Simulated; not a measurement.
# PdS2 (1T (CdI2) bulk type): from bands to localised orbitals

Aim: build maximally localised Wannier functions for PdS2 (1T (CdI2) bulk type) from several sets of trial orbitals, and check spreads and centres, and how well the models interpolate the bands. Plan: PBE, anion s p, 6×6×4; PBE, anion s p, 6×6×2; PBE, anion s p, 12×12×6; PBE, anion p, 6×6×4; PBE, metal d and anion p, 6×6×4; PBE, metal d and anion p, disentangled, 6×6×4; PBE, metal d, 6×6×4; r2SCAN, anion s p, 6×6×4; r2SCAN, metal d and anion p, 6×6×4 (level, trial orbitals, Wannier mesh).

Method: plane waves, PAW.

1 further run of the same task is left out (it didn't finish). Runs told in other sessions of the task aren't counted.

## 1. The starting structure

The structure is trigonal, space group P-3m1 (No. 164). The conventional cell has a = 3.560 Å, b = 3.560 Å, c = 4.767 Å, α = 90.00°, β = 90.00°, γ = 120.00°. Pd (site symmetry -3m) has 6 S at 2.40 Å in its first shell of neighbours. S (site symmetry 3m) has 3 Pd at 2.40 Å in its first shell of neighbours.

Coordinates:

```
CELL_PARAMETERS angstrom
3.55977 0.00000 0.00000
-1.77989 3.08285 0.00000
0.00000 0.00000 4.76657
ATOMIC_POSITIONS crystal
Pd 0.00000 0.00000 0.00000
S 0.33333 0.66667 0.25825
S 0.66667 0.33333 0.74175
```

The cell was relaxed beforehand with r2SCAN+rVV10; those runs aren't shown.

## 2. PBE, anion s p, 6×6×4

The input, input.yaml:

```yaml
crystal:
  lattice:
    - [3.5597704301, 0.0, 0.0]
    - [-1.7798852151, 3.0828516241, 0.0]
    - [0.0, 0.0, 4.7665702726]
  atoms:
    - { symbol: Pd, position: [0.0, 0.0, 0.0] }
    - { symbol: S, position: [0.3333333333, 0.6666666667, 0.2582536231] }
    - { symbol: S, position: [0.6666666667, 0.3333333333, 0.7417463769] }
kpoints:
  mp_grid: { grid: [6, 6, 4] }
  band_path:
    path:
      - [[0.0, 0.0, 0.0], [0.5, 2.456233692508e-17, 3.25655898736e-18], [0.3333333333333, 0.3333333333333, 3.25655898736e-18], [0.0, 0.0, 0.0], [1.670288135664e-35, -1.438270118163e-35, 0.5], [0.5, 2.456233692508e-17, 0.5], [0.3333333333333, 0.3333333333333, 0.5], [1.670288135664e-35, -1.438270118163e-35, 0.5]]
      - [[0.5, 2.456233692508e-17, 0.5], [0.5, 2.456233692508e-17, 3.25655898736e-18]]
      - [[0.3333333333333, 0.3333333333333, 0.5], [0.3333333333333, 0.3333333333333, 3.25655898736e-18]]
    npoints: 10
hamiltonian:
  xc: pbe
scf:
  occupations: { method: fermi_dirac, width: 0.02 }
  n_extra_bands: 6
output:
  forces: false
  stress: false
  eigenvalues: true
  wannier:
    kmesh: [6, 6, 4]
    projections: [{ species: S, l: s, shell: 3 }, { species: S, l: p, shell: 3 }]
    minimise: true
    write_hr: true
    conv_tol: 1.0e-08
    max_iter: 3000
```

On the command line:

```
$ dft run input.yaml --threads 4 --pin off --max-ram 3686MiB --backend cpu --events-out ev --progress --plain --runs-dir out
```

The program printed:

```text
Warning: RAYON_NUM_THREADS=4 ignored (pool sized by the plan → 4); use --threads N
scf.n_extra_bands = 6 over 15 filled bands (N_el = 30.0): the run solves 21 bands
Engine: dft, aarch64-unknown-linux-gnu
Pseudopotentials: kind: paw
Pseudopotential: Pd, paw, valence charge 18, recommended cutoff 420 eV (normal), Pd.paw
Pseudopotential: S, paw, valence charge 6, recommended cutoff 420 eV (normal), S.paw
Functional definition: PBE
  parameter kappa = 0.804
  parameter beta = 0.06672455060314922
  exchange = pbe_x(kappa = kappa, mu = beta*pi^2/3)
  correlation = pbe_c(beta = beta)
Crystal: 3 atoms, lattice volume = 52.310 Å³
Basis set: ecut = 420 eV, 993 PW (Γ)
Bands: 21, of which v1, the nominal top of the filled ones, is band 15 counted from 1 (14 counted from 0)
Symmetry: 12 space group operations
Space group: P-3m1 (ITA 164), of the structure as read, at distance tolerance 3.7e-5 Å
k-points: 24 of 144
Non-local potential: Pd, projectors of the file, l = 0: 2, l = 1: 2, l = 2: 2, l = 3: 1
Non-local potential: S, projectors of the file, l = 0: 2, l = 1: 2, l = 2: 2
PAW form: soft (Blöchl's): semilocal exchange-correlation on the pseudo side does not see the compensation charge
PAW one-centre angular grid: Pd, 590 points (default); XC on 64 Gauss nodes
PAW one-centre angular grid: S, 110 points (default); XC on 64 Gauss nodes
Initial density: superposition of atomic densities (neutral atoms: chi_scale 0, normalization atom), corrected by the library's trained network
Initial wavefunctions: pseudopotential atomic-orbital guess
Functional: x = pbe(κ = 0.804, μ = 0.2195149727645171), c = pbe(β = 0.06672455060314922)
SCF iter   1: F=—  HF=-8777.466734 eV  |F-HF|=—  |Δ(HF+E_count)|=         —  Δρ=2.35e-3  dr2=2.34e-3  ethr=1.77e-3  ⟨swp⟩=6.2  Hψ=2545  notcnv=0
preconditioner: auto → Kerker (q_TF=auto, 2.487 Å⁻¹)  [metal: Δε(μ)=0.098 eV  Ē_g=11.034 eV  σ=0.020 eV  W_gap=0.50  n_scr=20 (ndim 8)  ℏωp=24.1 eV  f_vac=0.006  D(μ)=1.13/eV (n_scr^D=2)]
SCF iter   2: F=—  HF=-8777.467351 eV  |F-HF|=—  |Δ(HF+E_count)|=   6.16e-4  Δρ=1.19e-3  dr2=6.36e-4  ethr=7.79e-6  ⟨swp⟩=2.0  Hψ=1064  notcnv=0  defer=29
preconditioner: auto → Resta (q_TF=auto, 2.487 Å⁻¹)  ε∞=5.8  [insulator: Δε(μ)=0.103 eV  Ē_g=11.034 eV  σ=0.020 eV  W_gap=0.50  n_scr=20 (ndim 8)  ℏωp=24.1 eV  f_vac=0.006  D(μ)=1.13/eV (n_scr^D=2)  ε∞_Penn≈5.8]
SCF iter   3: F=—  HF=-8777.467634 eV  |F-HF|=—  |Δ(HF+E_count)|=   2.83e-4  Δρ=2.41e-4  dr2=6.90e-5  ethr=2.12e-6  ⟨swp⟩=2.0  Hψ=796  notcnv=0  defer=29
SCF iter   4: F=—  HF=-8777.467639 eV  |F-HF|=—  |Δ(HF+E_count)|=   5.44e-6  Δρ=9.28e-5  dr2=7.28e-6  ethr=2.30e-7  ⟨swp⟩=2.4  Hψ=632  notcnv=0  defer=29
SCF iter   5: F=—  HF=-8777.467639 eV  |F-HF|=—  |Δ(HF+E_count)|=   2.40e-7  Δρ=2.70e-5  dr2=3.35e-7  ethr=2.43e-8  ⟨swp⟩=2.0  Hψ=677  notcnv=0  defer=29
SCF iter   6: F=-8777.467639 eV  HF=-8777.467639 eV  |F-HF|=2.77e-9  |Δ(HF+E_count)|=   1.32e-8  Δρ=7.71e-6  dr2=2.78e-8  ethr=3.33e-10  ⟨swp⟩=5.7  Hψ=1561  notcnv=0
SCF 1 converged in 6 iterations: F = -8777.467639 eV  dr2 = 2.78e-8
NSCF: frozen V_eff on 93 k-points
NSCF: frozen V_eff on 27 k-points
the Wannier pass solved 27 of the 144 points of its mesh, and has the states at the others by symmetry: states obtained by the crystal's operations at points that were solved too leave a residual of 2.75e-13 eV (read by the count's bands and the next), within 1.11e-5 eV
NSCF: frozen V_eff on 27 k-points
the Wannier pass solved 27 of the 144 points of its mesh, and has the states at the others by symmetry: states obtained by the crystal's operations at points that were solved too leave a residual of 5.26e-13 eV (read by the count's bands and the next), within 1.11e-5 eV
SCF converged after 6 iterations
Free energy (F): -8777.467639 eV
Harris-Foulkes:  -8777.467639 eV  (|F-HF|=2.77e-9)
Internal energy: -8777.466309 eV  (E = F + TS)
E sigma→0 (E₀):  -8777.466974 eV
Entropy (-TS):   -0.001330 eV (-0.443 meV/atom)
Fermi energy:    10.782835 eV
--- Per-component energies (eV) ---
  E_band       = -279.238430
  E_kinetic    = 723.738791
  E_local      = -3174.149251  (includes V_loc(G=0)·N_el)
  E_nonlocal   = 272.918304
  E_hartree    = 1310.523689
  E_xc         = -362.379087
  E_vxc        = -385.964750  (∫ρ·V_xc dr)
  E_paw        = -4949.138495  (= ΣΔE_a)
  E_vpaw       = -336.824736  (= ΣTr[D̂ρ^β])
  E_aug_tail   = 0.000216  (compensation charges beyond the density's cutoff)
  E_ewald      = -2598.980476
  E_smearing   = -0.001330  (= −TS)
  E_closure    = 0.000000  (closes the sum)
  Σ components = -8777.467639   (vs F -8777.467639, Δ=0.00e0)
--- Band table (eV; the first three rows and the last of 24) ---
  k-point 0: bands = ["-75.0343", "-40.7588", "-40.7588", "-40.6718", "-4.2026", "-1.2521", "4.0315", "4.6954", "4.6954", "6.9937", "6.9937", "8.5705", "9.8980", "9.8980", "11.3077", "11.8592", "11.8592", "15.2370", "17.0187", "18.9324", "18.9324"]
  k-point 1: bands = ["-75.0343", "-40.7588", "-40.7588", "-40.6719", "-3.9249", "-1.8714", "4.7244", "4.7244", "4.8370", "6.9754", "6.9754", "8.4433", "9.6151", "9.6151", "10.4788", "12.2981", "12.2981", "15.8221", "17.8279", "18.6885", "18.6885"]
  k-point 2: bands = ["-75.0343", "-40.7588", "-40.7588", "-40.6720", "-3.3805", "-2.6972", "4.7540", "4.7540", "5.8336", "6.9593", "6.9593", "8.0554", "9.3872", "9.3872", "9.7668", "12.7092", "12.7092", "16.7686", "18.2823", "18.4192", "18.4192"]
  k-point 23: bands = ["-75.0334", "-40.7713", "-40.7713", "-40.6693", "-2.1358", "-2.1358", "4.6601", "4.6601", "5.9007", "6.5407", "6.5407", "6.8226", "7.3383", "8.3656", "8.3656", "12.5965", "12.5965", "18.9485", "18.9485", "18.9931", "19.2062"]
Wannier search: line search 1 of at most 3000: gauge-dependent spread (as the search counts it) 2.8902734 Å², largest recent change 6.2e-1 Å² and fall left 3.7e-3 Å² against conv_tol 1.0e-8 Å², 0 stops escaped
```

Run time: 2.6 s. Hardware: 4 threads of Arm Neoverse V2, shared host; peak memory 0.35 GiB.

wannier.win names the bands that the functions span: 5-6, combinations of 7-17 (counted from 1; 15 are filled by count, though the bands overlap). Combinations are drawn from entangled bands, so such a model needn't follow any one band.

The head of wannier.spreads.toml:

```toml
omega_i_ang2 = 17.37846967143838
omega_d_ang2 = 0.022108840925922014
omega_od_ang2 = 1.2318191044582483
omega_total_ang2 = 18.63239761682255
least_projectability = 0.5347131109706239
b_vectors_match_mmn = true
n_iter = 29
converged = true
rejected_fitted_steps = 0
```

The functions (centres in Å, on-site energies from the highest level of the last filled band):

| n | x | y | z | spread (Å²) | on-site (eV) | nearest atoms | distance (Å) |
| --- | --- | --- | --- | --- | --- | --- | --- |
| 1 | 0.000 | 2.055 | 1.561 | 2.261 | -5.316 | S2 | 0.33 |
| 2 | 1.780 | 1.028 | 3.205 | 2.261 | -5.316 | S3 | 0.33 |
| 3 | 0.426 | 2.301 | 0.904 | 2.352 | -4.968 | S2 | 0.59 |
| 4 | -0.426 | 2.301 | 0.904 | 2.352 | -4.968 | S2 | 0.59 |
| 5 | 0.000 | 1.563 | 0.904 | 2.352 | -4.968 | S2 | 0.59 |
| 6 | 1.354 | 0.782 | 3.862 | 2.352 | -4.968 | S3 | 0.59 |
| 7 | 2.206 | 0.782 | 3.862 | 2.352 | -4.968 | S3 | 0.59 |
| 8 | 1.780 | 1.520 | 3.862 | 2.352 | -4.968 | S3 | 0.59 |

The largest hoppings ⟨m, 0|H|n, R⟩, one of each Hermitian pair (signs follow the phases of the functions):

| m | n | R | distance (Å) | t (eV) |
| --- | --- | --- | --- | --- |
| 1 | 4 | 0 0 0 | 0.82 | 2.998 |
| 2 | 8 | 0 0 0 | 0.82 | -2.998 |
| 1 | 5 | 0 0 0 | 0.82 | 2.998 |
| 2 | 6 | 0 0 0 | 0.82 | -2.998 |
| 2 | 7 | 0 0 0 | 0.82 | -2.998 |
| 1 | 3 | 0 0 0 | 0.82 | 2.998 |
| 4 | 5 | 0 0 0 | 0.85 | -2.675 |
| 6 | 8 | 0 0 0 | 0.85 | -2.675 |

Interpolated bands at the corners of the path, eV from the highest level of the last filled band:

| point | e1 | e2 | e3 | e4 | e5 | e6 | e7 | e8 |
| --- | --- | --- | --- | --- | --- | --- | --- | --- |
| Γ | -15.51 | -12.56 | -4.34 | -1.41 | -1.41 | 0.00 | 0.51 | 0.51 |
| M | -13.71 | -13.50 | -4.88 | -4.21 | -4.05 | -3.76 | -0.26 | 1.46 |
| K | -13.48 | -13.48 | -6.39 | -2.77 | -2.31 | -2.31 | -1.12 | -1.12 |
| Γ | -15.51 | -12.56 | -4.34 | -1.41 | -1.41 | 0.00 | 0.51 | 0.51 |
| A | -14.69 | -14.00 | -3.25 | -1.92 | -1.92 | -1.59 | 1.37 | 1.37 |
| L | -13.78 | -13.28 | -6.13 | -5.83 | -2.93 | -1.57 | 0.07 | 0.64 |
| H | -13.44 | -13.44 | -5.41 | -4.60 | -4.60 | -4.49 | 1.22 | 1.22 |
| A | -14.69 | -14.00 | -3.25 | -1.92 | -1.92 | -1.59 | 1.37 | 1.37 |
| L | -13.78 | -13.28 | -6.13 | -5.83 | -2.93 | -1.57 | 0.07 | 0.64 |
| M | -13.71 | -13.50 | -4.88 | -4.21 | -4.05 | -3.76 | -0.26 | 1.46 |
| H | -13.44 | -13.44 | -5.41 | -4.60 | -4.60 | -4.49 | 1.22 | 1.22 |
| K | -13.48 | -13.48 | -6.39 | -2.77 | -2.31 | -2.31 | -1.12 | -1.12 |

Along the path each interpolated band stays within 0.01, 0.01, 0.69, 0.68, 0.41, 0.54, 0.97, 0.52 eV of the nearest computed level, from the lowest band up.

## 3. PBE, anion s p, 6×6×2

Edit input.yaml of step 2 so:

```diff
@@ -27,3 +27,3 @@
   wannier:
-    kmesh: [6, 6, 4]
+    kmesh: [6, 6, 2]
     projections: [{ species: S, l: s, shell: 3 }, { species: S, l: p, shell: 3 }]
```

On the command line:

```
$ dft run input.yaml --threads 4 --pin off --max-ram 3686MiB --backend cpu --events-out ev --progress --plain --runs-dir out
```

The program printed, shortened:

```text
Warning: RAYON_NUM_THREADS=4 ignored (pool sized by the plan → 4); use --threads N
scf.n_extra_bands = 6 over 15 filled bands (N_el = 30.0): the run solves 21 bands
[...]
[... 4 set-up lines as earlier in the session ...]
[...]
Crystal: 3 atoms, lattice volume = 52.310 Å³
[...]
Fermi energy:    10.782835 eV
[...]
--- Band table (eV; the first three rows and the last of 24) ---
  k-point 0: bands = ["-75.0343", "-40.7588", "-40.7588", "-40.6718", "-4.2026", "-1.2521", "4.0315", "4.6954", "4.6954", "6.9937", "6.9937", "8.5705", "9.8980", "9.8980", "11.3077", "11.8592", "11.8592", "15.2370", "17.0187", "18.9324", "18.9324"]
[...]
Wannier search: line search 1 of at most 3000: gauge-dependent spread (as the search counts it) 2.8373602 Å², largest recent change 4.9e-1 Å² and fall left 3.7e-3 Å² against conv_tol 1.0e-8 Å², 0 stops escaped
```

Run time: 2 s. Hardware: 4 threads of Arm Neoverse V2, shared host; peak memory 0.3 GiB.

wannier.win names the bands that the functions span: 5-6, combinations of 7-17 (counted from 1; 15 are filled by count, though the bands overlap). Combinations are drawn from entangled bands, so such a model needn't follow any one band.

The head of wannier.spreads.toml:

```toml
omega_i_ang2 = 16.3068724769484
omega_d_ang2 = 0.021588192097289658
omega_od_ang2 = 1.2442044258930192
omega_total_ang2 = 17.572665094938706
least_projectability = 0.5347131109204096
b_vectors_match_mmn = true
n_iter = 27
converged = true
rejected_fitted_steps = 0
```

The functions (centres in Å, on-site energies from the highest level of the last filled band):

| n | x | y | z | spread (Å²) | on-site (eV) | nearest atoms | distance (Å) |
| --- | --- | --- | --- | --- | --- | --- | --- |
| 1 | 0.000 | 2.055 | 1.581 | 2.121 | -5.021 | S2 | 0.35 |
| 2 | 1.780 | 1.028 | 3.185 | 2.121 | -5.021 | S3 | 0.35 |
| 3 | 0.433 | 2.305 | 0.914 | 2.222 | -5.068 | S2 | 0.59 |
| 4 | -0.433 | 2.305 | 0.914 | 2.222 | -5.068 | S2 | 0.59 |
| 5 | 0.000 | 1.556 | 0.914 | 2.222 | -5.068 | S2 | 0.59 |
| 6 | 1.347 | 0.778 | 3.852 | 2.222 | -5.068 | S3 | 0.59 |
| 7 | 2.212 | 0.778 | 3.852 | 2.222 | -5.068 | S3 | 0.59 |
| 8 | 1.780 | 1.527 | 3.852 | 2.222 | -5.068 | S3 | 0.59 |

Along the path each interpolated band stays within 0.03, 0.06, 0.66, 0.68, 0.41, 0.54, 0.73, 0.52 eV of the nearest computed level, from the lowest band up.

## 4. PBE, anion s p, 12×12×6

Edit input.yaml of step 3 so:

```diff
@@ -27,3 +27,3 @@
   wannier:
-    kmesh: [6, 6, 2]
+    kmesh: [12, 12, 6]
     projections: [{ species: S, l: s, shell: 3 }, { species: S, l: p, shell: 3 }]
@@ -33 +33,5 @@
     max_iter: 3000
+  write_density: true
+  write_potential: true
+  elf: true
+  volumetric_format: npy
```

On the command line:

```
$ dft run input.yaml --threads 4 --pin off --max-ram 3686MiB --backend cpu --events-out ev --progress --plain --runs-dir out
```

The program printed, shortened:

```text
Warning: RAYON_NUM_THREADS=4 ignored (pool sized by the plan → 4); use --threads N
scf.n_extra_bands = 6 over 15 filled bands (N_el = 30.0): the run solves 21 bands
[...]
[... 4 set-up lines as earlier in the session ...]
[...]
Crystal: 3 atoms, lattice volume = 52.310 Å³
[...]
Fermi energy:    10.782835 eV
[...]
--- Band table (eV; the first three rows and the last of 24) ---
  k-point 0: bands = ["-75.0343", "-40.7588", "-40.7588", "-40.6718", "-4.2026", "-1.2521", "4.0315", "4.6954", "4.6954", "6.9937", "6.9937", "8.5705", "9.8980", "9.8980", "11.3077", "11.8592", "11.8592", "15.2370", "17.0187", "18.9324", "18.9324"]
[...]
Wannier search: line search 1 of at most 3000: gauge-dependent spread (as the search counts it) 3.0106872 Å², largest recent change 9.8e-1 Å² and fall left 3.0e-3 Å² against conv_tol 1.0e-8 Å², 0 stops escaped
```

It took 8 s on 4 threads of Arm Neoverse V2, shared host; peak memory 0.83 GiB.

wannier.win names the bands that the functions span: 5-6, combinations of 7-17 (counted from 1; 15 are filled by count, though the bands overlap). Combinations are drawn from entangled bands, so such a model needn't follow any one band.

The head of wannier.spreads.toml:

```toml
omega_i_ang2 = 23.471126560823905
omega_d_ang2 = 0.029110567763468306
omega_od_ang2 = 1.2257934705267262
omega_total_ang2 = 24.7260305991141
least_projectability = 0.5281595629415833
b_vectors_match_mmn = true
n_iter = 28
converged = true
rejected_fitted_steps = 1
```

The functions (centres in Å, on-site energies from the highest level of the last filled band):

| n | x | y | z | spread (Å²) | on-site (eV) | nearest atoms | distance (Å) |
| --- | --- | --- | --- | --- | --- | --- | --- |
| 1 | 0.000 | 2.055 | 1.552 | 2.799 | -5.319 | S2 | 0.32 |
| 2 | 1.780 | 1.028 | 3.215 | 2.799 | -5.319 | S3 | 0.32 |
| 3 | -0.424 | 2.300 | 0.904 | 3.188 | -4.961 | S2 | 0.59 |
| 4 | 0.424 | 2.300 | 0.904 | 3.188 | -4.961 | S2 | 0.59 |
| 5 | 0.000 | 1.566 | 0.904 | 3.188 | -4.961 | S2 | 0.59 |
| 6 | 1.356 | 0.783 | 3.862 | 3.188 | -4.961 | S3 | 0.59 |
| 7 | 2.204 | 0.783 | 3.862 | 3.188 | -4.961 | S3 | 0.59 |
| 8 | 1.780 | 1.517 | 3.862 | 3.188 | -4.961 | S3 | 0.59 |

Along the path each interpolated band stays within 0.00, 0.00, 0.67, 0.53, 0.43, 0.43, 0.86, 0.52 eV of the nearest computed level, from the lowest band up.

(Continued in part 2 of 4.)
